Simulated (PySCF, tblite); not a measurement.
**C7H13GeN: geometry, infrared bands and NMR shifts**

Wanted: the infrared bands and NMR shifts of C7H13GeN (`C=[CH][Ge@@]([CH3])([NH2])[CH2]C#CC`), by calculation.

Programs: tblite 0.8.0 and PySCF 2.14.0, with density-fitted response routines of our own. Each step states its level of theory. These are calculated values for one molecule in the gas phase, unless marked as measured. Atoms count from 0, in the outputs and in this text.

## (1) The molecule as given

22 atoms, charge 0, multiplicity 1; geometry from: force field or distance geometry start.

Bonds of the start (Å): C0–C1 1.34, C1–Ge2 1.92, Ge2–C3 1.93, Ge2–N4 1.88, Ge2–C5 1.92, C5–C6 1.47, C6–C7 1.23, C7–C8 1.47, C0–H9 1.10, C0–H10 1.08, C1–H11 1.08, C3–H12 1.11, C3–H13 1.09, C3–H14 1.13, N4–H15 1.04, N4–H16 1.03, C5–H17 1.12, C5–H18 1.10, C8–H19 1.12, C8–H20 1.13, C8–H21 1.10.

## (2) Relaxing the molecule with GFN2-xTB

The job: settings as JSON, then the geometry in Å.

```
{"job": {"kind": "relax", "xc": "GFN2-xTB", "basis": "xTB"}, "charge": 0, "multiplicity": 1}
C     -1.429400     0.109000     2.379100
C     -1.518600    -0.678900     1.304100
Ge    -1.185200    -0.040300    -0.474900
C     -0.606000    -1.441900    -1.668400
N     -2.819800     0.562200    -1.171500
C      0.037400     1.430500    -0.320600
C      1.381200     0.868700    -0.128600
C      2.512400     0.417000     0.037600
C      3.873900    -0.113300     0.231100
H     -1.633300    -0.313500     3.370600
H     -1.195200     1.160900     2.283700
H     -1.761700    -1.730800     1.410200
H      0.099700    -2.113100    -1.128200
H     -0.167800    -1.073500    -2.593000
H     -1.524300    -2.037000    -1.940300
H     -3.640200     0.047000    -0.780600
H     -2.906200     1.589900    -1.162100
H     -0.215100     1.965700     0.628500
H      0.022000     2.119800    -1.174600
H      3.907400    -0.685900     1.195100
H      4.594800     0.748400     0.307500
H      4.163600    -0.771400    -0.605600
```

The run is started by

```bash
> OMP_NUM_THREADS=1 python probes_run.py task.json out
```

This one command runs all jobs of the session in turn.

What it wrote:

```text
step      E/eV     max force
  0    -716.37736    2.526
  1    -716.47647    6.162
  2    -716.65816    1.390
  3    -716.70374    0.928
  4    -716.73175    0.392
  5    -716.75886    0.592
  6    -716.77724    0.349
  7    -716.79040    0.204
  8    -716.79994    0.196
  9    -716.80630    0.179
 10    -716.81077    0.127
 11    -716.81390    0.111
 12    -716.81636    0.138
 13    -716.81872    0.130
 14    -716.82138    0.103
 15    -716.82433    0.120
 16    -716.82750    0.155
 17    -716.83106    0.168
 18    -716.83518    0.162
 19    -716.83983    0.174
 20    -716.84504    0.210
 21    -716.85066    0.226
 22    -716.85598    0.189
 23    -716.86037    0.142
 24    -716.86355    0.115
 25    -716.86572    0.123
 26    -716.86730    0.097
 27    -716.86831    0.065
 28    -716.86899    0.053
 29    -716.86973    0.099
 30    -716.87079    0.131
 31    -716.87204    0.147
 32    -716.87320    0.117
 33    -716.87427    0.073
 34    -716.87550    0.103
 35    -716.87668    0.115
 36    -716.87837    0.089
 37    -716.87964    0.071
 38    -716.88047    0.076
 39    -716.88126    0.078
 40    -716.88228    0.082
 41    -716.88337    0.081
 42    -716.88405    0.070
 43    -716.88457    0.070
 44    -716.88517    0.068
 45    -716.88617    0.069
 46    -716.88700    0.067
 47    -716.88769    0.066
 48    -716.88821    0.059
 49    -716.88877    0.078
 50    -716.88934    0.059
 51    -716.89003    0.046
 52    -716.89036    0.061
 53    -716.89072    0.045
 54    -716.89101    0.044
 55    -716.89127    0.046
 56    -716.89149    0.033
 57    -716.89169    0.031
 58    -716.89187    0.027
 59    -716.89204    0.028
 60    -716.89222    0.031
 61    -716.89244    0.036
 62    -716.89269    0.042
 63    -716.89300    0.049
 64    -716.89341    0.059
 65    -716.89390    0.068
 66    -716.89432    0.083
 67    -716.89482    0.068
 68    -716.89528    0.055
 69    -716.89563    0.043
 70    -716.89591    0.048
 71    -716.89611    0.039
 72    -716.89633    0.048
 73    -716.89659    0.039
 74    -716.89683    0.032
 75    -716.89699    0.030
 76    -716.89709    0.023
 77    -716.89719    0.028
 78    -716.89732    0.024
 79    -716.89746    0.029
 80    -716.89758    0.029
 81    -716.89769    0.029
 82    -716.89782    0.029
 83    -716.89796    0.026
 84    -716.89808    0.020
 85    -716.89814    0.018
 86    -716.89819    0.021
 87    -716.89829    0.021
 88    -716.89844    0.035
 89    -716.89866    0.047
 90    -716.89886    0.037
 91    -716.89902    0.026
 92    -716.89916    0.025
 93    -716.89931    0.026
 94    -716.89950    0.041
 95    -716.89969    0.029
 96    -716.89987    0.029
 97    -716.90005    0.031
 98    -716.90029    0.039
 99    -716.90051    0.035
100    -716.90068    0.023
101    -716.90077    0.021
102    -716.90085    0.025
103    -716.90093    0.029
104    -716.90103    0.035
105    -716.90113    0.072
106    -716.90125    0.071
107    -716.90140    0.035
108    -716.90168    0.052
109    -716.90181    0.060
110    -716.90205    0.048
111    -716.90222    0.029
112    -716.90233    0.027
113    -716.90248    0.043
114    -716.90269    0.057
115    -716.90308    0.044
116    -716.90355    0.039
117    -716.90392    0.045
118    -716.90380    0.099
119    -716.90458    0.038
120    -716.90484    0.036
121    -716.90525    0.053
122    -716.90541    0.026
123    -716.90556    0.025
124    -716.90582    0.039
125    -716.90601    0.035
126    -716.90620    0.035
127    -716.90634    0.026
128    -716.90644    0.026
129    -716.90653    0.020
130    -716.90659    0.015
131    -716.90665    0.014
132    -716.90671    0.015
133    -716.90681    0.019
134    -716.90699    0.026
135    -716.90726    0.042
136    -716.90758    0.046
137    -716.90780    0.059
138    -716.90790    0.092
139    -716.90834    0.042
140    -716.90860    0.031
141    -716.90905    0.058
142    -716.90943    0.066
143    -716.90983    0.061
144    -716.91022    0.042
145    -716.91062    0.079
146    -716.91119    0.073
147    -716.91178    0.043
148    -716.91209    0.050
149    -716.91238    0.069
150    -716.91283    0.094
151    -716.91320    0.040
152    -716.91362    0.037
153    -716.91388    0.054
154    -716.91420    0.035
155    -716.91447    0.057
156    -716.91478    0.049
157    -716.91511    0.042
158    -716.91553    0.037
159    -716.91579    0.035
160    -716.91617    0.044
161    -716.91656    0.047
162    -716.91689    0.063
163    -716.91725    0.075
164    -716.91759    0.063
165    -716.91813    0.064
166    -716.91840    0.068
167    -716.91876    0.058
168    -716.91910    0.059
169    -716.91943    0.044
170    -716.91979    0.067
171    -716.92005    0.059
172    -716.92025    0.047
173    -716.92042    0.037
174    -716.92064    0.044
175    -716.92089    0.055
176    -716.92108    0.032
177    -716.92125    0.041
178    -716.92145    0.041
179    -716.92173    0.049
180    -716.92212    0.058
181    -716.92249    0.043
182    -716.92281    0.056
183    -716.92308    0.044
184    -716.92330    0.059
185    -716.92351    0.033
186    -716.92373    0.026
187    -716.92384    0.026
188    -716.92403    0.021
189    -716.92416    0.025
190    -716.92429    0.022
191    -716.92439    0.026
192    -716.92450    0.027
193    -716.92465    0.028
194    -716.92483    0.018
195    -716.92490    0.014
196    -716.92496    0.014
197    -716.92499    0.017
198    -716.92502    0.009
```

Along the way: (not every step is listed)

```csv
step,energy from step 0 (eV),largest force (eV/Å)
0,0.0000,2.5256
1,-0.0991,6.1623
2,-0.2808,1.3904
3,-0.3264,0.9277
4,-0.3544,0.3920
5,-0.3815,0.5916
6,-0.3999,0.3487
7,-0.4130,0.2042
8,-0.4226,0.1964
26,-0.4899,0.0974
44,-0.5078,0.0684
62,-0.5153,0.0424
80,-0.5202,0.0288
98,-0.5229,0.0386
116,-0.5262,0.0394
134,-0.5296,0.0260
152,-0.5363,0.0375
170,-0.5424,0.0669
188,-0.5467,0.0208
193,-0.5473,0.0284
194,-0.5475,0.0179
195,-0.5475,0.0141
196,-0.5476,0.0136
197,-0.5476,0.0167
198,-0.5477,0.0095
```

Distances of close pairs at the start and the end, largest changes first:

```csv
bond,before (Å),after (Å),change (Å)
Ge2–C5,1.919,2.007,+0.089
C1–Ge2,1.919,1.984,+0.064
Ge2–C3,1.930,1.983,+0.053
C3–H14,1.128,1.086,-0.041
C8–H20,1.126,1.090,-0.036
N4–H15,1.045,1.010,-0.035
Ge2–N4,1.876,1.843,-0.033
C8–H19,1.122,1.090,-0.032
```

The next job starts from the end point, and lists it.

## (3) Harmonic vibrations with GFN2-xTB

The job: settings as JSON, then the geometry in Å.

```
{"job": {"kind": "ir", "xc": "GFN2-xTB", "basis": "xTB"}, "charge": 0, "multiplicity": 1}
C     -0.849201    -0.240630     2.379723
C     -1.609466    -0.591936     1.357943
Ge    -1.304724     0.013253    -0.506513
C     -0.821294    -1.506765    -1.684895
N     -2.803184     0.780137    -1.257019
C      0.084113     1.462049    -0.549415
C      1.383487     0.977023    -0.156269
C      2.447897     0.530945     0.170366
C      3.742791     0.008216     0.556767
H     -1.033936    -0.582714     3.388178
H      0.007191     0.401299     2.245643
H     -2.458420    -1.244542     1.528287
H      0.175732    -1.860014    -1.440994
H     -0.831534    -1.191181    -2.723316
H     -1.514544    -2.334756    -1.569279
H     -3.531246     0.136101    -1.531576
H     -3.233448     1.518213    -0.717186
H     -0.221749     2.278371     0.109134
H      0.129048     1.853762    -1.567478
H      3.655056    -0.560847     1.482523
H      4.451717     0.822369     0.709013
H      4.125305    -0.648967    -0.224488
```

What it wrote:

```text
mode    cm-1     km/mol
  1     -24.6      0.01
  2      28.1      0.05
  3      54.2      0.18
  4      55.2      0.14
  5      94.2      0.13
  6     114.5      2.98
  7     130.1      1.26
  8     149.6      2.69
  9     161.1      8.23
 10     174.2      9.43
 11     177.8     26.54
 12     218.6      2.09
 13     235.7      2.87
 14     296.9      0.34
 15     298.6     12.18
 16     339.9      7.11
 17     477.1     40.68
 18     505.0     45.91
 19     539.2    165.34
 20     561.7     46.04
 21     582.1     57.87
 22     650.6     91.18
 23     699.3     24.89
 24     741.0     52.37
 25     776.6    114.83
 26     791.6     10.43
 27     802.7    106.70
 28     914.9     11.61
 29     991.0      6.25
 30    1024.5     13.71
 31    1027.6      7.88
 32    1029.5     12.02
 33    1098.3      1.52
 34    1151.0      2.75
 35    1222.3     78.84
 36    1246.8      8.33
 37    1314.7      2.54
 38    1393.3      1.08
 39    1407.1      0.17
 40    1420.4      1.66
 41    1460.4      1.35
 42    1463.2      1.48
 43    1464.0      3.68
 44    1464.4      2.60
 45    1506.2     23.76
 46    1660.1      4.61
 47    2409.6      2.06
 48    2931.9     38.99
 49    2950.0     34.10
 50    2993.4     33.80
 51    2994.5     30.14
 52    3003.2     55.83
 53    3004.2     42.88
 54    3022.1     32.27
 55    3032.2     18.95
 56    3035.3     26.70
 57    3054.5     63.15
 58    3093.2     35.74
 59    3423.6      0.58
 60    3449.5      5.53
```

Which atoms move in the most intense modes:

```csv
cm⁻¹,km/mol,atoms
539,165.3,"N4 41 %, C1 11 %, H15 10 %"
582,57.9,"C3 35 %, C5 26 %, Ge2 19 %"
651,91.2,"H16 31 %, H15 28 %, N4 28 %"
777,114.8,"H13 31 %, H14 31 %, C3 15 %"
803,106.7,"H12 24 %, H16 22 %, H15 17 %, C3 10 %"
1222,78.8,"C5 26 %, C6 24 %, C7 24 %, C8 11 %"
3003,55.8,H11 90 %
3054,63.1,H9 84 %
```

## (4) Shielding tensors: PBE0/pcSseg-1

Same as in step 3 but for these lines:

```diff
@@ -1,2 +1,2 @@
-{"job": {"kind": "ir", "xc": "GFN2-xTB", "basis": "xTB"}, "charge": 0, "multiplicity": 1}
+{"job": {"kind": "nmr", "xc": "PBE0", "basis": "pcSseg-1"}, "charge": 0, "multiplicity": 1}
 C     -0.849201    -0.240630     2.379723
```

Method: GIAO PBE0/pcSseg-1 NMR shielding, non-relativistic, gas phase.

What it wrote:

```text
coarse grid: 80936 points
cycle   1  E = -2405.2021625920  dE =  1.607e-01  |g| = 1.055e+00  |ddm| = 4.699e+00
cycle   2  E = -2405.1535551382  dE =  4.861e-02  |g| = 1.149e+00  |ddm| = 1.615e+00
cycle   3  E = -2405.3399132202  dE = -1.864e-01  |g| = 1.220e-01  |ddm| = 9.120e-01
cycle   4  E = -2405.3419329510  dE = -2.020e-03  |g| = 6.071e-02  |ddm| = 1.509e-01
cycle   5  E = -2405.3427835639  dE = -8.506e-04  |g| = 1.251e-02  |ddm| = 6.069e-02
cycle   6  E = -2405.3428127432  dE = -2.918e-05  |g| = 5.319e-03  |ddm| = 1.344e-02
cycle   7  E = -2405.3428189665  dE = -6.223e-06  |g| = 1.969e-03  |ddm| = 5.434e-03
final grid: 172328 points
cycle   8  E = -2405.3428192481  dE =  2.757e-06  |g| = 3.951e-03  |ddm| = 6.256e-03
cycle   9  E = -2405.3428052017  dE =  1.405e-05  |g| = 8.523e-03  |ddm| = 9.359e-03
cycle  10  E = -2405.3428230003  dE = -1.780e-05  |g| = 4.911e-04  |ddm| = 6.358e-03
cycle  11  E = -2405.3428230459  dE = -4.554e-08  |g| = 5.084e-05  |ddm| = 4.388e-04
cycle  12  E = -2405.3428230465  dE = -6.321e-10  |g| = 1.222e-05  |ddm| = 6.422e-05
converged SCF energy = -2405.3428230465

GIAO shielding tensors (ppm)
atom      isotropic    diamagn.    paramagn.     s11        s22        s33       span
  0 C       47.915     257.792    -209.876    -74.557     52.770    165.533    240.090
  1 C       38.100     263.743    -225.643    -77.245     34.547    156.998    234.243
  2 Ge    1312.828    2757.155   -1444.327   1285.573   1304.958   1347.953     62.381
  3 C      189.211     252.858     -63.647    181.729    187.539    198.364     16.635
  4 N      251.632     317.378     -65.746    221.546    262.595    270.754     49.208
  5 C      179.254     257.622     -78.367    164.692    177.742    195.328     30.637
  6 C      103.961     262.191    -158.230     14.042     21.798    276.042    261.999
  7 C      105.004     270.189    -165.185     20.241     29.204    265.568    245.327
  8 C      181.963     253.643     -71.680    174.207    174.848    196.835     22.628
  9 H       25.310      29.975      -4.665     22.605     24.315     29.010      6.405
 10 H       25.281      35.835     -10.554     21.750     24.068     30.026      8.275
 11 H       25.310      32.533      -7.223     22.910     24.557     28.462      5.552
 12 H       31.024      33.760      -2.736     25.222     29.478     38.371     13.149
 13 H       31.423      30.664       0.759     26.638     28.041     39.590     12.951
 14 H       31.410      30.688       0.722     26.389     28.429     39.411     13.022
 15 H       31.731      30.662       1.069     23.453     27.555     44.186     20.734
 16 H       31.991      31.465       0.526     23.711     27.836     44.427     20.716
 17 H       29.668      31.978      -2.311     24.359     28.954     35.690     11.331
 18 H       29.765      31.211      -1.446     24.043     29.026     36.227     12.185
 19 H       29.832      31.680      -1.848     24.343     28.758     36.394     12.050
 20 H       29.754      26.218       3.536     24.292     27.675     37.296     13.004
 21 H       29.741      29.844      -0.104     24.318     28.295     36.611     12.293
```

Wall time 3.4 min (1 thread of Intel Xeon at 2.50GHz, shared host); peak memory 1.1 GiB.

The references, computed at this level on geometries of the same kind, shield at (ppm): ¹H TMS 31.72, ¹³C TMS 186.9, ¹⁵N NH3 267.7, ⁷³Ge GeMe4 1331. Their shielding less the atom's gives the shift. The references are single molecules in the gas phase, so shifts against H2O, NH3, PH3, H3PO4 or CFCl3 are not on the usual liquid scales and can be off by tens of ppm. Atoms listed in one row are averaged.

```csv
atoms,environment,σ (ppm),δ (ppm)
C1,alkene CH,38.1,148.8
C0,terminal =CH2 carbon,47.9,139.0
C6,alkyne carbon,104.0,83.0
C7,alkyne carbon,105.0,81.9
C5,propargylic sp3 CH2 bonded to Ge,179.3,7.7
C8,propargylic methyl carbon,182.0,5.0
C3,methyl carbon bonded to Ge,189.2,-2.3
H10,hydrogen on a terminal =CH2 carbon,25.28,6.44
H11,hydrogen on an alkene CH,25.31,6.41
H9,hydrogen on a terminal =CH2 carbon,25.31,6.41
H17,hydrogen on a propargylic sp3 CH2 bonded to Ge,29.67,2.05
H18,hydrogen on a propargylic sp3 CH2 bonded to Ge,29.77,1.95
"H19, H20, H21",hydrogen on a propargylic methyl carbon,29.78,1.94
"H12, H13, H14",hydrogen on a methyl carbon bonded to Ge,31.29,0.43
"H15, H16",hydrogen on a nitrogen bonded to Ge,31.86,-0.14
Ge2,"germanium bonded to 3 C, N",1313,18
N4,"nitrogen bonded to Ge, 2 H",251.6,16.1
```

The run also stored atomic charges by several schemes (e):

```csv
atoms,Mulliken,IAO,Hirshfeld,ESP fit
C0,-0.13,-0.28,-0.10,-0.23
C1,-0.53,-0.40,-0.14,-0.49
Ge2,1.01,1.04,0.46,0.92
C3,-0.54,-0.69,-0.21,-0.57
N4,-0.68,-0.81,-0.34,-1.12
C5,-0.46,-0.52,-0.14,-0.25
C6,-0.02,-0.07,-0.07,-0.31
C7,-0.33,-0.08,-0.07,0.15
C8,-0.19,-0.43,-0.10,-0.54
```

Mayer bond orders: C0–C1 1.97, C1–Ge2 0.82, Ge2–C3 1.02, Ge2–N4 0.94, Ge2–C5 0.91, C5–C6 1.11, C6–C7 2.57, C7–C8 1.23.

## (5) What came out

| quantity | value |
| --- | --- |
| strongest single infrared mode (GFN2-xTB) | 539 cm⁻¹, 165 km/mol |
| zero-point energy (GFN2-xTB) | 109.1 kcal/mol |
| ¹³C shifts against TMS (PBE0/pcSseg-1) | 148.8, 139.0, 83.0, 81.9, 7.7, 5.0, -2.3 ppm |
| ¹H shifts against TMS (PBE0/pcSseg-1, means over atoms taken as alike) | 6.44, 6.41, 6.41, 2.05, 1.95, 1.94, 0.43, -0.14 ppm |
| ⁷³Ge shifts against GeMe4 (PBE0/pcSseg-1) | 18 ppm |
| ¹⁵N shifts against NH3 (PBE0/pcSseg-1) | 16.1 ppm |

What this shows: Relaxing lowered the energy by 0.548 eV in 198 steps; the close pair that moved most is Ge2–C5, from 1.919 to 2.007 Å. The lowest mode is imaginary (25i cm⁻¹), so the xTB geometry is not a minimum. The strongest single mode, at 539 cm⁻¹, has its largest shares on N4, C1 and H15 (the list is cut at 3 atoms). GFN2-xTB is a fitted tight-binding method: band positions and strengths are rough. Its intensities can rank the bands wrongly. C1 (alkene CH) lies farthest downfield among carbon, at 148.8 ppm; an sp2 carbon of a C=C bond. At PBE0/pcSseg-1: The largest span, 262 ppm, is at C6, where the paramagnetic term is -158 ppm. Spin-orbit coupling is left out, which matters for shieldings and couplings at and beside the heavy atoms.
